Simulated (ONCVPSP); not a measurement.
# Copper: generating and testing an ONCV potential

Task: generate the file, and judge it by its errors in other configurations, its logarithmic derivatives, its ghosts and its cutoff.

The numbers are computed with ONCVPSP 4.0.1.1 (patched build) (PBE, scalar-relativistic, spin-unpolarised reference atom).

## Step 1: Starting point

The settings as typed:

```json
{
 "element": "copper (Cu, Z = 29)",
 "type": "optimised norm-conserving Vanderbilt (ONCV)",
 "frozen core": "[Ne]",
 "valence charge": "19",
 "reference configuration": "3s2 3p6 3d10 4s1",
 "partial waves": "3s+4s: rc 1.00 bohr, ncon 5, nbas 9, qcut 13.5 1/bohr, 2 projectors; 3p: rc 0.85 bohr, ncon 3, nbas 7, qcut 12.7 1/bohr, 3 projectors, debl 1.5 Ha; 3d: rc 1.25 bohr, ncon 4, nbas 9, qcut 15 1/bohr, 2 projectors, debl 0.7 Ha",
 "local potential": "polynomial inside 0.75 bohr (lpopt 2, dvloc0 3 Ha)",
 "core correction": "Teter function, fcfact 2.5, rcfact 1.25"
}
```

The outer shells as boxes (Hund's rule for the drawing; the calculation is spin-unpolarised):

```
[Ne] core
3s [↑↓]
3p [↑↓][↑↓][↑↓]
3d [↑↓][↑↓][↑↓][↑↓][↑↓]
4s [↑ ]
```

An earlier all-electron run gives the scale for the radii.

All-electron outer shells of the reference configuration (PBE, scalar-relativistic, ld1.x):

```tsv
shell	level (eV)	outermost node (bohr)	outermost maximum (bohr)
2p	-916.98	–	0.16
3s	-114.70	0.29	0.61
3p	-72.14	0.26	0.62
3d	-5.04	–	0.60
4s	-4.61	0.89	2.27
4p	-0.70	0.97	3.65
```

## Step 2: Generation

The input, Cu.dat:

```
# ATOM AND REFERENCE CONFIGURATION
# atsym  z   nc   nv     iexc    psfile
  Cu 29.00    3    4        4      upf
#
#   n    l    f
    1    0    2.00
    2    0    2.00
    2    1    6.00
    3    0    2.00
    3    1    6.00
    3    2   10.00
    4    0    1.00
#
# PSEUDOPOTENTIAL AND OPTIMIZATION
# lmax
    2
#
#   l,   rc,      ep,       ncon, nbas, qcut
    0    1.00    0.00    5    9   13.50
    1    0.85    0.00    3    7   12.70
    2    1.25    0.00    4    9   15.00
#
# LOCAL POTENTIAL
# lloc, lpopt,  rc(5),   dvloc0
    4    2    0.75    3.00
#
# VANDERBILT-KLEINMAN-BYLANDER PROJECTORs
# l, nproj, debl
    0    2    1.50
    1    3    1.50
    2    2    0.70
#
# MODEL CORE CHARGE
# icmod, fcfact, rcfact
    3    2.50    1.25
#
# LOG DERIVATIVE ANALYSIS
# epsh1, epsh2, depsh
   -6.00    5.00    0.04
#
# OUTPUT GRID
# rlmax, drl
    6.00    0.01
#
# TEST CONFIGURATIONS
# ncnf
    4
# nvcnf
#   n    l    f
    4
    3    0    2.00
    3    1    6.00
    3    2   10.00
    4    0    0.00
#
    4
    3    0    2.00
    3    1    6.00
    3    2    9.00
    4    0    0.00
#
    4
    3    0    2.00
    3    1    6.00
    3    2    8.00
    4    0    0.00
#
    5
    3    0    2.00
    3    1    6.00
    3    2    9.00
    4    0    1.00
    4    1    1.00
#
```

Command:

```
oncvpsp.x < Cu.dat > Cu.out
```

What the program wrote to Cu.out (without the consistency checks and plot data):

```text
ONCVPSP  (Optimized Norm-Conservinng Vanderbilt PSeudopotential)
scalar-relativistic version 4.0.1.1, modified

#   n    l    f        energy (Ha)
    1    0    2.00    -3.2527452E+02
    2    0    2.00    -3.9045224E+01
    2    1    6.00    -3.3698282E+01
    3    0    2.00    -4.2152924E+00
    3    1    6.00    -2.6512387E+00
    3    2   10.00    -1.8516466E-01
    4    0    1.00    -1.6941097E-01

Reference configufation results
  iterations    31
  all-electron total energy (Ha)   -1.65484922D+03

Begin loop to  construct optimized pseudo wave functions
and semi-local pseudopoentials for all angular momenta

Calculating optimized projector #   1

 for l=   0

    Fraction of norm inside rc  0.863836
    Optimizing pswf for qcut=  13.49 a_B^-1,  ecut=  90.99 Ha
    Residual kinetic energy error=  7.63D-06 Ha

    Energy error per electron        Cutoff
         Ha          eV             Ha
         0.01000     0.27211       55.49
         0.00100     0.02721       69.10
         0.00010     0.00272       79.71
         0.00001     0.00027       89.70

Calculating optimized projector #   2

 for l=   0

    Fraction of norm inside rc  0.022430
    Optimizing pswf for qcut=  13.49 a_B^-1,  ecut=  90.99 Ha
    Residual kinetic energy error=  8.81D-07 Ha

    Energy error per electron        Cutoff
         Ha          eV             Ha
         0.01000     0.27211       35.52
         0.00100     0.02721       55.06
         0.00010     0.00272       69.60
         0.00001     0.00027       80.79

WARNING wellstate: negative energy specified for n= 4 l=  1
WARNING scattering state with energy  0.25000000
WARNING will be used for the first projector

   Wellstate for l =  1  n =  4
     eigenvalue =   0.2500
     asymptotic potential =   0.7500
     half-point radius =  3.5830

   Wellstate for l =  1  n =  5
     eigenvalue =   1.7500
     asymptotic potential =   2.2500
     half-point radius =  3.1771

Calculating optimized projector #   1

 for l=   1

    Fraction of norm inside rc  0.684202
    Optimizing pswf for qcut=  12.71 a_B^-1,  ecut=  80.82 Ha
    Residual kinetic energy error=  1.28D-05 Ha

    Energy error per electron        Cutoff
         Ha          eV             Ha
         0.01000     0.27211       34.57
         0.00100     0.02721       42.95
         0.00010     0.00272       50.65
         0.00001     0.00027       99.86

Calculating optimized projector #   2

 for l=   1

    Fraction of norm inside rc  0.032408
    Optimizing pswf for qcut=  12.71 a_B^-1,  ecut=  80.82 Ha
    Residual kinetic energy error=  1.79D-06 Ha

    Energy error per electron        Cutoff
         Ha          eV             Ha
         0.01000     0.27211       24.98
         0.00100     0.02721       35.14
         0.00010     0.00272       43.52
         0.00001     0.00027       63.08

Calculating optimized projector #   3

 for l=   1

    Fraction of norm inside rc  0.031924
    Optimizing pswf for qcut=  12.71 a_B^-1,  ecut=  80.82 Ha
    Residual kinetic energy error=  3.37D-06 Ha

    Energy error per electron        Cutoff
         Ha          eV             Ha
         0.01000     0.27211       26.89
         0.00100     0.02721       36.74
         0.00010     0.00272       44.98
         0.00001     0.00027       71.22

   Wellstate for l =  2  n =  4
     eigenvalue =   0.5148
     asymptotic potential =   1.0148
     half-point radius =  4.7228

Calculating optimized projector #   1

 for l=   2

    Fraction of norm inside rc  0.727736
    Optimizing pswf for qcut=  15.00 a_B^-1,  ecut= 112.44 Ha
    Residual kinetic energy error=  1.41D-05 Ha

    Energy error per electron        Cutoff
         Ha          eV             Ha
         0.01000     0.27211       62.10
         0.00100     0.02721       74.46
         0.00010     0.00272       85.07
         0.00001     0.00027      238.57

Calculating optimized projector #   2

 for l=   2

    Fraction of norm inside rc  0.068552
    Optimizing pswf for qcut=  15.00 a_B^-1,  ecut= 112.44 Ha
    Residual kinetic energy error=  2.57D-09 Ha

    Energy error per electron        Cutoff
         Ha          eV             Ha
         0.01000     0.27211       51.07
         0.00100     0.02721       66.29
         0.00010     0.00272       78.72
         0.00001     0.00027       88.89

Construct Vanderbilt / Kleinmman-Bylander projectors

B matrix Hermiticity error, ll=   0
   1   2    4.3677E-04

  Orthonormal projector coefficients  2.0123E+01 -7.6166E-01

B matrix Hermiticity error, ll=   1
   1   2    3.5019E-04
   1   3   -5.7681E-04
   2   3    5.3252E-05

  Orthonormal projector coefficients  5.2266E+00 -2.0261E+00  1.0051E+00

B matrix Hermiticity error, ll=   2
   1   2    6.8103E-05

  Orthonormal projector coefficients -1.5148E+01 -3.4590E+00

Model core correction analysis
  based on d2Exc/dn_idn_j

d2excae - all-electron derivatives

   -4.338144D-02   -4.014180D-02   -2.757816D-02   -1.541291D-03
   -4.014198D-02   -3.848482D-02   -2.725529D-02   -1.864240D-03
   -2.757852D-02   -2.725551D-02   -2.460790D-02   -7.274296D-03
   -1.541147D-03   -1.863896D-03   -7.272240D-03   -3.482237D-02

d2excps - pseudofunction derivatives with no core correction

   -4.320221D-02   -4.110892D-02   -3.035730D-02   -1.603973D-03
   -4.110898D-02   -3.947785D-02   -2.958392D-02   -1.971097D-03
   -3.035757D-02   -2.958411D-02   -2.573971D-02   -7.338383D-03
   -1.603828D-03   -1.970757D-03   -7.336328D-03   -3.482837D-02

rms 2nd derivative error    1.380674E-03

rmatch, rhocmatch    0.3584   68.4554

Teter function model core charge with specified parameters

d2excps - pseudofunction derivatives with core correction

   -4.190645D-02   -3.968869D-02   -2.986092D-02   -1.533817D-03
   -3.968879D-02   -3.796845D-02   -2.910403D-02   -1.893343D-03
   -2.986118D-02   -2.910420D-02   -2.548255D-02   -7.313099D-03
   -1.533669D-03   -1.892998D-03   -7.311045D-03   -3.482458D-02

rms 2nd derivative error    1.142361E-03

Pseudoatom total energy -194.432369

Diagnostic tests using Vanderbilt-Kleinman-Bylander pseudopotentials
  1 or more projectors used as specified by nproj input data

   l    rcore       rmatch      e in        delta e   norm test  slope test

   0   1.0029254   1.0333764  -4.2152924  -0.0002192   1.0003063   1.0002714
   0   1.0029254   1.0333764  -0.1694110  -0.0000061   0.9998417   1.0000430

   1   0.8533421   0.8792514  -2.6512387   0.0000221   1.0002118   1.0003035
   1   0.8533421   0.8792514   0.2500000   0.0001230   1.0004908   1.0004908
   1   0.8533421   0.8792514   1.7500000   0.0001364   1.0005898   1.0005898

   2   1.2513936   1.2893886  -0.1851647  -0.0000041   1.0001356   1.0001421
   2   1.2513936   1.2893886   0.5148353  -0.0000041   1.0002520   1.0002520

 Testing for bound ghosts
   n   l    E NL Schr. Eq   E Basis Diag.   E Cutoff

   1   0       -4.215512       -4.215465    347.50
   2   0       -0.169417        0.271062    347.50

   2   1       -2.651217       -2.648851    415.26

   3   2       -0.185169       -0.177253    283.02

 Testing for highly-localized positive-energy ghosts
       l    <radius>/rc     E Basis Diag.   E Cutoff

Test configuration 0

   n   l     f        eae           eps        diff
   1   0  2.0000 -325.27451999
   2   0  2.0000  -39.04522397
   2   1  6.0000  -33.69828223
   3   0  2.0000   -4.21529237   -4.21551156   -2.19D-04
   3   1  6.0000   -2.65123870   -2.65121664    2.21D-05
   3   2 10.0000   -0.18516466   -0.18516879   -4.13D-06
   4   0  1.0000   -0.16941097   -0.16941702   -6.05D-06

    Total energies and differences
      AE_ref= -1.65484922D+03  AE_tst= -1.65484922D+03  dif=  0.00D+00
      PS_ref= -1.94432369D+02  PS_tst= -1.94432369D+02  dif= -1.61D-11
      PSP excitation error=  1.61D-11

Test configuration 1

   n   l     f        eae           eps        diff
   1   0  2.0000 -325.59186900
   2   0  2.0000  -39.35290449
   2   1  6.0000  -34.00678728
   3   0  2.0000   -4.53200588   -4.53174161    2.64D-04
   3   1  6.0000   -2.96913099   -2.96856512    5.66D-04
   3   2 10.0000   -0.50194273   -0.50201142   -6.87D-05

    Total energies and differences
      AE_ref= -1.65484922D+03  AE_tst= -1.65454971D+03  dif=  3.00D-01
      PS_ref= -1.94432369D+02  PS_tst= -1.94132952D+02  dif=  2.99D-01
      PSP excitation error=  9.65D-05

Test configuration 2

   n   l     f        eae           eps        diff
   1   0  2.0000 -326.21755518
   2   0  2.0000  -39.99094519
   2   1  6.0000  -34.64342349
   3   0  2.0000   -5.15541721   -5.15560234   -1.85D-04
   3   1  6.0000   -3.58743895   -3.58740206    3.69D-05
   3   2  9.0000   -1.08881248   -1.08873936    7.31D-05

    Total energies and differences
      AE_ref= -1.65484922D+03  AE_tst= -1.65376575D+03  dif=  1.08D+00
      PS_ref= -1.94432369D+02  PS_tst= -1.93348877D+02  dif=  1.08D+00
      PSP excitation error= -2.38D-05

Test configuration 3

psatom: WARNING lschvkbb convergence error n,l,iter=   3   2   3
ea(ii),et,emin,emax -1.851688E-01 -2.036857E-01 -2.036857E-01 -2.036857E-01
run_config: WARNING for fully non-local PS atom, stg. 1
 WARNING no output for configuration 4

Test configuration 4

   n   l     f        eae           eps        diff
   1   0  2.0000 -325.54362791
   2   0  2.0000  -39.33152064
   2   1  6.0000  -33.98272063
   3   0  2.0000   -4.48747822   -4.48791442   -4.36D-04
   3   1  6.0000   -2.91886881   -2.91918149   -3.13D-04
   3   2  9.0000   -0.42582113   -0.42536798    4.53D-04
   4   0  1.0000   -0.26246924   -0.26258036   -1.11D-04
   4   1  1.0000   -0.07749911   -0.07750777   -8.66D-06

    Total energies and differences
      AE_ref= -1.65484922D+03  AE_tst= -1.65459886D+03  dif=  2.50D-01
      PS_ref= -1.94432369D+02  PS_tst= -1.94182208D+02  dif=  2.50D-01
      PSP excitation error=  2.07D-04
```

Run time: 7 s. Hardware: 1 thread of Neoverse-N1, shared host.

The projector energies used in the p channel were -2.651, 0.250, 1.750 Ha; the program set a typed value aside.

All-electron and pseudo partial waves u(r) = r·R(r), from the program's wave files:

| r (bohr) | 3s AE | 3s PS | 3d AE | 3d PS |
| --- | --- | --- | --- | --- |
| 0.062 | 0.0762 | 0.0638 | 0.0341 | 0.0053 |
| 0.125 | -0.6015 | 0.1527 | 0.1650 | 0.0410 |
| 0.188 | -0.6583 | 0.2818 | 0.3486 | 0.1277 |
| 0.250 | -0.2973 | 0.4506 | 0.5311 | 0.2662 |
| 0.312 | 0.1908 | 0.6490 | 0.6874 | 0.4444 |
| 0.375 | 0.6440 | 0.8574 | 0.8094 | 0.6398 |
| 0.438 | 0.9839 | 1.0458 | 0.8941 | 0.8199 |
| 0.500 | 1.1950 | 1.1885 | 0.9444 | 0.9575 |
| 0.562 | 1.3002 | 1.2754 | 0.9681 | 1.0429 |
| 0.625 | 1.3226 | 1.3029 | 0.9709 | 1.0754 |
| 0.688 | 1.2854 | 1.2756 | 0.9583 | 1.0629 |
| 0.750 | 1.2115 | 1.2081 | 0.9355 | 1.0215 |
| 0.812 | 1.1165 | 1.1156 | 0.9059 | 0.9663 |
| 0.875 | 1.0098 | 1.0095 | 0.8716 | 0.9075 |
| 0.938 | 0.9012 | 0.9009 | 0.8349 | 0.8529 |
| 1.000 | 0.7975 | 0.7972 | 0.7979 | 0.8053 |
| 1.062 | 0.7000 | 0.6998 | 0.7609 | 0.7631 |
| 1.125 | 0.6091 | 0.6089 | 0.7240 | 0.7243 |
| 1.188 | 0.5271 | 0.5269 | 0.6882 | 0.6881 |
| 1.250 | 0.4551 | 0.4549 | 0.6543 | 0.6542 |
| 1.312 | 0.3915 | 0.3914 | 0.6218 | 0.6217 |
| 1.375 | 0.3349 | 0.3348 | 0.5904 | 0.5903 |
| 1.438 | 0.2858 | 0.2857 | 0.5606 | 0.5605 |
| 1.500 | 0.2439 | 0.2438 | 0.5328 | 0.5327 |
| 1.562 | 0.2077 | 0.2077 | 0.5064 | 0.5064 |
| 1.625 | 0.1762 | 0.1761 | 0.4812 | 0.4811 |

Densities times 4π (e/bohr³); a dash where the program caps the true core:

| r (bohr) | pseudo valence | true core | model core |
| --- | --- | --- | --- |
| 0.062 | 4.073 | – | 161 |
| 0.188 | 23.26 | – | 97.12 |
| 0.312 | 56.59 | 152 | 34.03 |
| 0.438 | 79 | 16.84 | 5.718 |
| 0.562 | 72.43 | 1.783 | 0.3019 |
| 0.688 | 49.42 | 0.1771 | 0.0007277 |
| 0.812 | 28.83 | 0.01813 | 0.00147 |
| 0.938 | 15.92 | 0.001805 | 9.703e-05 |
| 1.062 | 9.077 | 0.0001897 | 4.197e-05 |
| 1.188 | 5.332 | 1.95e-05 | 1.513e-05 |
| 1.312 | 3.278 | 2.128e-06 | 1.494e-06 |
| 1.438 | 2.082 | 2.384e-07 | 0 |
| 1.562 | 1.386 | 0 | 0 |

## Step 3: The configuration tests of the same run

1 test gave no usable energy difference (3s2 3p6 3d8 4s0).

The tests as a table, with energies relative to 3s2 3p6 3d10 4s1.

```csv
valence configuration,charge,ΔE all-electron (eV),error AE − PS (meV)
3s2 3p6 3d10 4s0,+1,8.150,+2.6
3s2 3p6 3d9 4s0,+2,29.483,-0.6
3s2 3p6 3d9 4s1 4p1,0,6.813,+5.6
```

## Step 4: Scattering by logarithmic derivatives

Taken from the files of the generation run. The phase is arctan(r·R′/R) of the radial function R, unwrapped, with energies in Ha. A pole is an energy at which the radial function vanishes at the test radius. The pseudo phase is shifted by a multiple of π to meet the all-electron one at the reference energy. Levels narrower than the energy grid can be missing from the poles. The last column is the largest difference on the grid between −0.5 and +0.5 Ha.

```tsv
channel	radius (bohr)	reference (Ha)	poles AE	poles PS	window around the reference with phases within 0.05 rad (Ha)	largest difference near zero (rad)
s	1.01	-0.17	-2.20	-2.20	the whole range	0.000
p	0.86	-2.65	1.93	1.93	the whole range	0.000
d	1.27	-0.19	0.75	0.75	the whole range	0.000
```

Phases (rad) along the scan:

| E (Ha) | s AE | s PS | d AE | d PS |
| --- | --- | --- | --- | --- |
| -5.96 | -0.154 | -0.154 | 1.279 | 1.279 |
| -5.40 | -0.673 | -0.673 | 1.260 | 1.260 |
| -4.84 | -1.028 | -1.028 | 1.236 | 1.236 |
| -4.28 | -1.241 | -1.241 | 1.206 | 1.206 |
| -3.72 | -1.374 | -1.374 | 1.167 | 1.167 |
| -3.16 | -1.465 | -1.465 | 1.112 | 1.112 |
| -2.60 | -1.532 | -1.532 | 1.031 | 1.031 |
| -2.04 | -1.585 | -1.585 | 0.893 | 0.893 |
| -1.48 | -1.630 | -1.630 | 0.612 | 0.612 |
| -0.92 | -1.669 | -1.669 | -0.061 | -0.061 |
| -0.36 | -1.706 | -1.706 | -0.940 | -0.940 |
| 0.20 | -1.743 | -1.743 | -1.367 | -1.367 |
| 0.76 | -1.779 | -1.779 | -1.572 | -1.572 |
| 1.32 | -1.818 | -1.819 | -1.708 | -1.708 |
| 1.88 | -1.861 | -1.862 | -1.828 | -1.828 |
| 2.44 | -1.911 | -1.911 | -1.962 | -1.962 |
| 3.00 | -1.970 | -1.970 | -2.147 | -2.146 |
| 3.56 | -2.042 | -2.043 | -2.450 | -2.447 |
| 4.12 | -2.136 | -2.136 | -2.962 | -2.956 |
| 4.68 | -2.261 | -2.262 | -3.570 | -3.562 |

## Step 5: Convergence and ghost test

Read off the output, the cutoffs (Ha) at which the residual kinetic energy of the hardest occupied pseudo-wave falls to 1 and 0.1 mHa per electron: 74 Ha and 85 Ha.

The program's own ghost test: no bound ghost flagged; no localised positive-energy state flagged.

Cutoff (Ha) at which the first wave of each channel reaches a given error (Ha per electron):

| error | s | p | d |
| --- | --- | --- | --- |
| 1.0e-02 | 55.5 | 34.6 | 62.1 |
| 3.2e-03 | 62.7 | 38.9 | 68.3 |
| 1.0e-03 | 69.1 | 42.9 | 74.5 |
| 3.2e-04 | 74.7 | 46.4 | 79.9 |
| 1.0e-04 | 79.7 | 50.6 | 85.1 |
| 3.2e-05 | 84.3 | 70.5 | 90.6 |
| 1.0e-05 | 89.7 | 99.9 | 238.6 |

## Step 6: What came out

| quantity | value |
| --- | --- |
| cutoffs for 1 and 0.1 mHa per electron, occupied waves | 74 Ha and 85 Ha |
| bound ghosts | none found |
| GHOST(+) flags | none at low energy |
| largest test error (AE − PS) | +5.6 meV, for 3s2 3p6 3d9 4s1 4p1 (1 test unsolved) |
| largest phase difference near zero energy, channels read | 0.000 rad |
| rms error of d²Exc/dn², without and with the model core | 1.38 and 1.14 mHa |
| projector energies reset by the program | p: -2.651, 0.250, 1.750 Ha |

**Reading.** By total energies transferability is good where solved: the largest error is 5.6 meV on 6.8 eV, for 3s2 3p6 3d9 4s1 4p1. Of the tests 1 gave no usable energy difference, which is a warning in itself. The potential is very hard: the looser tolerance needs 74 Ha. No bound ghost shows below the valence levels. Near zero energy the phases of the channels with partial waves agree within 0.001 rad. All of this concerns the isolated atom, not yet a solid.
